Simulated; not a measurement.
# One input on several machines: RPA on PBE0, C3H9Ga, SMILES C[Ga](C)C

All times were clocked for whole runs of the program, start-up included, one run at a time with no other job on the machine: an Arm Neoverse N1 node (56 of its 64 cores, memory capped at 64 GiB); a node with four NVIDIA GB300 Max-Q cards and 144 Grace (Neoverse V2) cores; a node with four NVIDIA GB200 cards and 144 Grace (Neoverse V2) cores; a node with eight NVIDIA H100 80GB cards and 96 AMD EPYC 7R13 cores; an Intel Xeon 6975P-C node (Granite Rapids, 96 cores, 192 hardware threads, 360 GiB). System services beside the runs took up to 4 cores. Precision is the program's default, which works at lower precision where that pays. Card memory is the largest of readings taken every 0.4 s, so short peaks can be missed, and it isn't given for runs under 3 s. The program fits or factors the two-electron integrals of a Gaussian basis by default.

Commands are shown without the flags for output files and display.

* atoms: 13
* electrons: 58
* basis: cc-pvqz
* basis functions: 503

The input file:

```yaml
crystal:
  periodic: [false, false, false]
  atoms:
    - { symbol: C, position_ang: [-0.7500, 1.5100, 0.6700] }
    - { symbol: Ga, position_ang: [0.1200, -0.4300, 0.1600] }
    - { symbol: C, position_ang: [1.6900, -0.2500, 0.3500] }
    - { symbol: C, position_ang: [-1.0200, -1.2500, -0.5300] }
    - { symbol: H, position_ang: [-0.5800, 1.9500, -0.3400] }
    - { symbol: H, position_ang: [-0.2000, 2.1100, 1.4300] }
    - { symbol: H, position_ang: [-1.8300, 1.5100, 0.9000] }
    - { symbol: H, position_ang: [1.8800, 0.1700, -0.6600] }
    - { symbol: H, position_ang: [2.0600, -1.2900, 0.3900] }
    - { symbol: H, position_ang: [2.2200, 0.3600, 1.1100] }
    - { symbol: H, position_ang: [-0.8600, -0.8400, -1.5500] }
    - { symbol: H, position_ang: [-0.6400, -2.2900, -0.4900] }
    - { symbol: H, position_ang: [-2.1000, -1.2400, -0.3000] }
basis:
  gaussian: { orbitals: cc-pvqz }
hamiltonian: { xc: pbe0 }
correlation: { method: rpa }
```

| machine share | command | wall time | CPU time | SCF iterations | threads | host memory (GiB) | fullest card (GiB) |
| --- | --- | --- | --- | --- | --- | --- | --- |
| 1 × GB200 | dft run input.yaml --backend cuda --devices 1 | 4.2 s | 3.2 min | 24 | 144 | 2.9 | 9.0 |
| 1 × GB300 | dft run input.yaml --backend cuda --devices 1 | 6.3 s | 3.4 min | 24 | 144 | 2.9 | 9.2 |
| 2 × GB200 | dft run input.yaml --backend cuda --devices 2 | 4.8 s | 3.2 min | 24 | 144 | 2.9 | 5.8 |
| 2 × GB300 | dft run input.yaml --backend cuda --devices 2 | 6.0 s | 3.4 min | 24 | 144 | 3.0 | 5.5 |
| 4 × H100 | dft run input.yaml --backend cuda --devices 4 | 6.1 s | 85 s | 24 | 96 | 3.7 | 5.9 |
| 56 threads, Neoverse N1 | taskset -c 8-63 dft run input.yaml --threads 56 --backend cpu --max-ram 64GiB | 7.8 s | 5.1 min | 24 | 56 | 3.8 |  |
| 96 threads, Xeon 6975P-C | dft run input.yaml --backend cpu | 4.2 s | 4.8 min | 24 | 96 | 4.0 |  |

SCF iterations count the mean-field evaluations of all starts and steps, without the stability tests. Correlated methods freeze the cores.

Start-up grows with the number of cards and weighs on short runs.

Among these rows the slowest (56 threads, Neoverse N1) takes 1.9 times as long as the fastest (96 threads, Xeon 6975P-C).

Q: How long does the same input take on 1 × H100 (dft run input.yaml --backend cuda --devices 1)?

A: 4.3 s, in 24 SCF iterations, within noise the same as the time on 1 × GB200; peak host memory 3.1 GiB, 8.7 GiB on the fullest card.
